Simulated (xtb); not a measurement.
# GFN1-xTB run of C2H6ClFGa− (SMILES [CH3][GaH-]([F])[CH2]Cl), part 2 of 2

xtb 6.7.1.

**3. The distorted shape**

File mol.coord:

```
$coord
     -2.581343209525      0.930595630072      1.620084883355  c
      1.167344298417      1.284635819521      0.824925924635  ga
      2.892418585804      1.877159445897      3.722820936749  f
      2.671452910052     -2.015789754400     -0.593294634635  c
      1.047724634729     -1.848926937595     -3.564681095736  cl
     -3.293146348888      2.499295080646      2.770361175415  h
     -2.947666618784     -0.800015554860      2.702274343145  h
     -4.137479760823      0.816191610487     -0.570470522502  h
      1.958251373357      3.501303460968     -0.973809887090  h
      2.136584827738     -3.848994170638      0.206380769523  h
      4.676773581721     -2.131459890488     -1.089725687574  h
$end
```

The run is started by

```sh
$ xtb mol.coord --gfn 1 -c -1 --grad > xtb.out 2> xtb.err
```

Log:

```text
* xtb version 6.7.1
   ID    Z sym.   atoms
    1    6 c      1, 4
    2   31 ga     2
    3    9 f      3
    4   17 cl     5
    5    1 h      6-11

           -------------------------------------------------
          |                Calculation Setup                |
           -------------------------------------------------

          program call               : xtb mol.coord --gfn 1 -c -1 --grad
          coordinate file            : mol.coord
          omp threads                :                     1

molecular fragmentation (1/2 indicates fragments):
11111112211
# atoms in fragment 1/2:     9     2
 fragment masses (1/2) :      152.23        2.02
CMA distance (Bohr)    :   3.059
constraining FC (au)   :  0.0500

           -------------------------------------------------
          |                 G F N 1 - x T B                 |
           -------------------------------------------------

      * Hamiltonian:
        H0-scaling (s, p, d)           1.850000    2.250000    2.000000
        zeta-weighting                 0.000000
      * Dispersion:
        s8                             2.400000
        a1                             0.630000
        a2                             5.000000
        s9                             0.000000
      * Repulsion:
        kExp                           1.500000
        rExp                           1.000000
      * Coulomb:
        alpha                          2.000000
        third order                    atomic
        anisotropic                    false
      * Halogen bond correction:
        rad-scale                      1.300000
        damping                        0.440000

          ...................................................
          :                      SETUP                      :
          :.................................................:
          :  # basis functions                  44          :
          :  # atomic orbitals                  42          :
          :  # shells                           24          :
          :  # electrons                        32          :
          :  # halogen bonds                     0          :
          :  max. iterations                   250          :
          :  Hamiltonian                  GFN1-xTB          :
          :  restarted?                      false          :
          :  GBSA solvation                  false          :
          :  PC potential                    false          :
          :  electronic temp.          300.0000000     K    :
          :  accuracy                    1.0000000          :
          :  -> integral cutoff          0.2500000E+02      :
          :  -> integral neglect         0.1000000E-07      :
          :  -> SCF convergence          0.1000000E-05 Eh   :
          :  -> wf. convergence          0.2000000E-04 e    :
          :  Broyden damping             0.4000000          :
          :  net charge                         -1          :
          :  unpaired electrons                  0          :
          ...................................................

 iter      E             dE          RMSdq      gap      omega  full diag
   1    -18.4752476 -0.184752E+02  0.672E+00    5.51       0.0  T
   2    -18.5119422 -0.366945E-01  0.413E+00    5.48       1.0  T
   3    -18.5123479 -0.405731E-03  0.793E-01    5.41       1.0  T
   4    -18.5127132 -0.365302E-03  0.507E-02    5.38       1.0  T
   5    -18.5127268 -0.135687E-04  0.188E-02    5.39       1.6  T
   6    -18.5127278 -0.100635E-05  0.237E-03    5.39      12.7  T
   7    -18.5127278 -0.222886E-07  0.312E-04    5.39      96.6  T
   8    -18.5127278 -0.235147E-09  0.114E-04    5.39     263.9  T
   9    -18.5127278 -0.674305E-11  0.321E-05    5.39     940.1  T

   *** convergence criteria satisfied after 9 iterations ***

         #    Occupation            Energy/Eh            Energy/eV
      -------------------------------------------------------------
         1        2.0000           -0.7431377             -20.2218
       ...           ...                  ...                  ...
        10        2.0000           -0.3183331              -8.6623
        11        2.0000           -0.2954063              -8.0384
        12        2.0000           -0.2844694              -7.7408
        13        2.0000           -0.2812625              -7.6535
        14        2.0000           -0.2676816              -7.2840
        15        2.0000           -0.2413364              -6.5671
        16        2.0000           -0.2294908              -6.2448 (HOMO)
        17                         -0.0313251              -0.8524 (LUMO)
        18                          0.0047157               0.1283
        19                          0.0506336               1.3778
        20                          0.0604017               1.6436
        21                          0.0640957               1.7441
       ...                                ...                  ...
        42                          1.0214431              27.7949
      -------------------------------------------------------------
                  HL-Gap            0.1981658 Eh            5.3924 eV
             Fermi-level           -0.1304079 Eh           -3.5486 eV

 SCC (total)                   0 d,  0 h,  0 min,  0.009 sec
 SCC setup                      ...        0 min,  0.000 sec (  0.865%)
 Dispersion                     ...        0 min,  0.000 sec (  0.490%)
 classical contributions        ...        0 min,  0.000 sec (  0.196%)
 integral evaluation            ...        0 min,  0.002 sec ( 24.546%)
 iterations                     ...        0 min,  0.003 sec ( 29.749%)
 molecular gradient             ...        0 min,  0.004 sec ( 42.767%)
 printout                       ...        0 min,  0.000 sec (  1.237%)

         :::::::::::::::::::::::::::::::::::::::::::::::::::::
         ::                     SUMMARY                     ::
         :::::::::::::::::::::::::::::::::::::::::::::::::::::
         :: total energy             -18.428110123992 Eh    ::
         :: gradient norm              0.106977419492 Eh/a0 ::
         :: HOMO-LUMO gap              5.392364806589 eV    ::
         ::.................................................::
         :: SCC energy               -18.512727804812 Eh    ::
         :: -> electrostatic           0.130296621427 Eh    ::
         :: repulsion energy           0.088344811959 Eh    ::
         :: dispersion energy         -0.003727131140 Eh    ::
         :: halogen bond corr.         0.000000000000 Eh    ::
         :: add. restraining           0.000000000000 Eh    ::
         :: total charge              -1.000000000000 e     ::
         :::::::::::::::::::::::::::::::::::::::::::::::::::::

           -------------------------------------------------
          |                Property Printout                |
           -------------------------------------------------

    * Orbital Energies and Occupations

         #    Occupation            Energy/Eh            Energy/eV
      -------------------------------------------------------------
         1        2.0000           -0.7431377             -20.2218
       ...           ...                  ...                  ...
         4        2.0000           -0.4351203             -11.8402
         5        2.0000           -0.3757872             -10.2257
         6        2.0000           -0.3684809             -10.0269
         7        2.0000           -0.3509934              -9.5510
         8        2.0000           -0.3394750              -9.2376
         9        2.0000           -0.3258920              -8.8680
        10        2.0000           -0.3183331              -8.6623
        11        2.0000           -0.2954063              -8.0384
        12        2.0000           -0.2844694              -7.7408
        13        2.0000           -0.2812625              -7.6535
        14        2.0000           -0.2676816              -7.2840
        15        2.0000           -0.2413364              -6.5671
        16        2.0000           -0.2294908              -6.2448 (HOMO)
        17                         -0.0313251              -0.8524 (LUMO)
        18                          0.0047157               0.1283
        19                          0.0506336               1.3778
        20                          0.0604017               1.6436
        21                          0.0640957               1.7441
        22                          0.0805869               2.1929
        23                          0.0923244               2.5123
        24                          0.1100788               2.9954
        25                          0.1246674               3.3924
        26                          0.1270349               3.4568
        27                          0.1310013               3.5647
       ...                                ...                  ...
        42                          1.0214431              27.7949
      -------------------------------------------------------------
                  HL-Gap            0.1981658 Eh            5.3924 eV
             Fermi-level           -0.1304079 Eh           -3.5486 eV

  Mulliken/CM5 charges         n(s)   n(p)   n(d)
     1c    -0.16830 -0.27771   1.045  3.123  0.000
     2ga    0.16883  0.09919   1.173  1.347  0.311
     3f    -0.47301 -0.48717   1.797  5.676  0.000
     4c    -0.05317 -0.14267   1.063  2.990  0.000
     5cl   -0.24165 -0.24905   1.929  5.319 -0.006
     6h     0.00222  0.05318   0.998  0.000  0.000
     7h     0.00239  0.05350   0.998  0.000  0.000
     8h    -0.05022 -0.02701   1.050  0.000  0.000
     9h    -0.17075 -0.11414   1.171  0.000  0.000
    10h    -0.00992  0.04417   1.010  0.000  0.000
    11h    -0.00643  0.04772   1.006  0.000  0.000

Wiberg/Mayer (AO) data.
largest (>0.10) Wiberg bond orders for each atom

 ---------------------------------------------------------------------------
     #   Z sym  total        # sym  WBO       # sym  WBO       # sym  WBO
 ---------------------------------------------------------------------------
     1   6 c    3.865 --     6 h    0.970     7 h    0.967     8 h    0.924
                             2 ga   0.869
     2  31 ga   3.580 --     1 c    0.869     9 h    0.851     3 f    0.818
                             4 c    0.718     5 cl   0.175
     3   9 f    0.932 --     2 ga   0.818
     4   6 c    3.678 --    10 h    0.985    11 h    0.984     5 cl   0.871
                             2 ga   0.718
     5  17 cl   1.084 --     4 c    0.871     2 ga   0.175
     6   1 h    1.011 --     1 c    0.970
     7   1 h    1.010 --     1 c    0.967
     8   1 h    1.000 --     1 c    0.924
     9   1 h    0.977 --     2 ga   0.851
    10   1 h    1.018 --     4 c    0.985
    11   1 h    1.019 --     4 c    0.984
 ---------------------------------------------------------------------------

Topologies differ in total number of bonds
Writing topology from bond orders to xtbtopo.mol

 dipole moment from electron density (au)
     X       Y       Z
  -1.4211  -1.2869  -0.6138  total (Debye):    5.117

           -------------------------------------------------
          | TOTAL ENERGY              -18.428110123992 Eh   |
          | GRADIENT NORM               0.106977419492 Eh/α |
          | HOMO-LUMO GAP               5.392364806589 eV   |
           -------------------------------------------------

------------------------------------------------------------------------
------------------------------------------------------------------------
 total:
 * wall-time:     0 d,  0 h,  0 min,  0.015 sec
 *  cpu-time:     0 d,  0 h,  0 min,  0.015 sec
 * ratio c/w:     0.998 speedup
 SCF:
 * wall-time:     0 d,  0 h,  0 min,  0.009 sec
 *  cpu-time:     0 d,  0 h,  0 min,  0.009 sec
 * ratio c/w:     0.997 speedup
```

Standard error:

```text
normal termination of xtb
```

It took 0.034 s on 1 thread of AMD EPYC 9R45 (Zen 5), shared host.

**4. Outcome**

What follows sums up all 2 parts.

At GFN1-xTB:

| quantity | value |
| --- | --- |
| first shape: total energy | -18.46178 Eh |
| first shape: HOMO energy | -6.19 eV |
| first shape: LUMO energy | -0.84 eV |
| first shape: HOMO–LUMO gap | 5.35 eV |
| first shape: dispersion energy | -9.39 kJ/mol |
| first shape: largest force on an atom | 1.199 eV/Å |
| distorted shape: total energy | -18.42811 Eh |
| distorted shape: HOMO energy | -6.24 eV |
| distorted shape: LUMO energy | -0.85 eV |
| distorted shape: HOMO–LUMO gap | 5.39 eV |
| distorted shape: dispersion energy | -9.79 kJ/mol |
| distorted shape: largest force on an atom | 4.183 eV/Å |
| energy change with the C1–H8 bond stretched from 1.095 to 1.423 Å | 0.916 eV |

In words: With the C1–H8 bond stretched from 1.095 to 1.423 Å the energy rises by 0.92 eV (21.1 kcal/mol). The first shape isn't relaxed at this level, so the change isn't measured from a minimum. The largest force (first shape) is 1.20 eV/Å: the shape isn't a stationary point for this species at this level. Mulliken charges (first shape) run from -0.47 on F3 to +0.18 on Ga2.
